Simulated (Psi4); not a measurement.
# HI (hydrogen iodide): M06-L/def2-SVPD (core potential, sweep point 2)

Aim: the vertical ionisation energy of HI (hydrogen iodide) at M06-L/def2-SVPD (core potential, sweep point 2), from 2 runs. 

The results are computed with Psi4 1.11.

## 1. The structure to begin with

HI: 2 atoms, total charge 0, spin state singlet. As SMILES, `I`. The coordinates come from a PBE0-D4/def2-TZVP relaxation.

Bond lengths: I1–H2 1.610 Å.

## 2. The energy at M06-L/def2-SVPD (core potential, sweep point 2)

Contents of hi.in:

```
memory 1600 mb

molecule {
  I     -0.683900     0.245800    -0.346200
  H      0.683900    -0.245800     0.346200
  symmetry c1
}

set {
  basis def2-SVPD
  puream true
  scf_type pk
  dft_radial_points 99
  dft_spherical_points 590
}

result, w = energy("m06-l", return_wfn=True)
print_variables()
```

Started as:

```sh
$ psi4 hi.in hi.out -n 1
```

hi.out:

```text
[...]
    !!!  WARNING: ECP capability is in beta. Please check occupations closely.  !!!
[...]
  Running in c1 symmetry.
[...]
  Nuclear repulsion =    8.217251164594737
[...]
  Multiplicity = 1
[...]
  Nalpha       = 13
  Nbeta        = 13
[...]
    Number of basis functions: 43
[...]
   @RKS iter   1:  -298.08547461955914   -1.79186e+00   1.84116e-02 ADIIS/DIIS
[...]
   @RKS iter   8:  -298.46719721806039   -1.37271e-09   2.33035e-07 DIIS
[...]
    Orbital Energies [Eh]
    ---------------------
    Doubly Occupied:
       1A     -6.778794     2A     -4.818410     3A     -4.802617
       4A     -4.802617     5A     -1.889180     6A     -1.884995
       7A     -1.884995     8A     -1.872269     9A     -1.872269
      10A     -0.670262    11A     -0.386239    12A     -0.250155
      13A     -0.250155
[...]
  @RKS Final Energy:  -298.46719721806039
   => Energetics <=
    Nuclear Repulsion Energy =              8.2172511645947370
    One-Electron Energy =                -534.4067493358855927
    Two-Electron Energy =                 250.4509499832882682
    DFT Exchange-Correlation Energy =     -22.7286490300578166
    Empirical Dispersion Energy =           0.0000000000000000
    VV10 Nonlocal Energy =                  0.0000000000000000
    Total Energy =                       -298.4671972180603916
[...]
 Multipole Moments:
 ------------------------------------------------------------------------------------
     Multipole            Electronic (a.u.)      Nuclear  (a.u.)        Total (a.u.)
 ------------------------------------------------------------------------------------
 L = 1.  Multiply by 2.5417464519 to convert [e a0] to [Debye]
 Dipole X            :         -0.0000008           -0.0000000           -0.0000008
 Dipole Y            :          0.0000000           -0.0000000            0.0000000
 Dipole Z            :         -2.2628495            2.4191337            0.1562842
 Magnitude           :                                                    0.1562842
[...]
```

Run time: 3.3 s. Hardware: 1 thread of Intel Xeon 6975P-C (Granite Rapids), shared host; peak memory 0.55 GiB.

## 3. The doublet cation

Contents of input.dat:

```
memory 1600 MB

molecule geom {
  1 2
  I     -0.683900     0.245800    -0.346200
  H      0.683900    -0.245800     0.346200
  symmetry c1
}

set reference uks
set puream true
set scf_type pk
set dft_radial_points 99
set dft_spherical_points 590
set maxiter 100

e, wfn = energy("m06-l/def2-SVPD", return_wfn=True)
```

Started as:

```sh
$ psi4 -i input.dat -o output.dat -n 1
```

output.dat:

```text
[...]
    !!!  WARNING: ECP capability is in beta. Please check occupations closely.  !!!
[...]
  Running in c1 symmetry.
[...]
  Nuclear repulsion =    8.217251164594737
[...]
  Multiplicity = 2
[...]
  Nalpha       = 13
  Nbeta        = 12
[...]
    Number of basis functions: 43
[...]
   @UKS iter   1:  -297.90666053706656   -1.61304e+00   1.35352e-02 DIIS/ADIIS
[...]
   @UKS iter   7:  -298.08325919739877   -7.36720e-08   7.89404e-07 DIIS
[...]
   @S^2 Observed:                7.522546812E-01
[...]
    Orbital Energies [Eh]
    ---------------------
    Alpha Occupied:
       1A     -7.115836     2A     -5.155219     3A     -5.148375
       4A     -5.131109     5A     -2.229723     6A     -2.229521
       7A     -2.215517     8A     -2.209678     9A     -2.206471
      10A     -0.996633    11A     -0.676292    12A     -0.585931
      13A     -0.543248
    Alpha Virtual:
      14A     -0.307369    15A     -0.157442    16A     -0.139405
      17A     -0.127891    18A     -0.120680    19A     -0.119916
      20A     -0.113078    21A     -0.112820    22A     -0.099099
      23A      0.000345    24A      0.057404    25A      0.088947
[...]
  @UKS Final Energy:  -298.08325919739877
   => Energetics <=
    Nuclear Repulsion Energy =              8.2172511645947370
    One-Electron Energy =                -525.9345482486337460
    Two-Electron Energy =                 242.1010730242887803
    DFT Exchange-Correlation Energy =     -22.4670351376484874
    Empirical Dispersion Energy =           0.0000000000000000
    VV10 Nonlocal Energy =                  0.0000000000000000
    Total Energy =                       -298.0832591973987746
[...]
 Multipole Moments:
 ------------------------------------------------------------------------------------
     Multipole            Electronic (a.u.)      Nuclear  (a.u.)        Total (a.u.)
 ------------------------------------------------------------------------------------
 L = 1.  Multiply by 2.5417464519 to convert [e a0] to [Debye]
 Dipole X            :         -0.0000040           -0.0000000           -0.0000040
 Dipole Y            :          0.0000003           -0.0000000            0.0000003
 Dipole Z            :         -2.0422486            2.4191337            0.3768851
 Magnitude           :                                                    0.3768851
[...]
```

It took 3.9 s on 1 thread of Intel Xeon 6975P-C (Granite Rapids), shared host; peak memory 0.55 GiB.

## 4. Summary of results

At M06-L/def2-SVPD (core potential, sweep point 2):

| quantity | value |
| --- | --- |
| singlet HI: total energy | -298.46720 Eh |
| singlet HI: dipole moment | 0.40 D |
| singlet HI: HOMO energy | -6.81 eV |
| singlet HI: LUMO energy | -1.21 eV |
| singlet HI: HOMO–LUMO gap | 5.59 eV |
| doublet cation: total energy | -298.08326 Eh |
| doublet cation: HOMO energy (highest over α and β) | -14.40 eV |
| doublet cation: LUMO energy (lowest over α and β) | -14.15 eV |
| doublet cation: ⟨S²⟩ | 0.752 |
| vertical ionisation energy (to the doublet cation) | 10.447 eV |

The vertical ionisation energy comes to 10.45 eV (1008 kJ/mol). The negative HOMO energy of the first species, 6.81 eV, lies 3.64 eV below that difference.
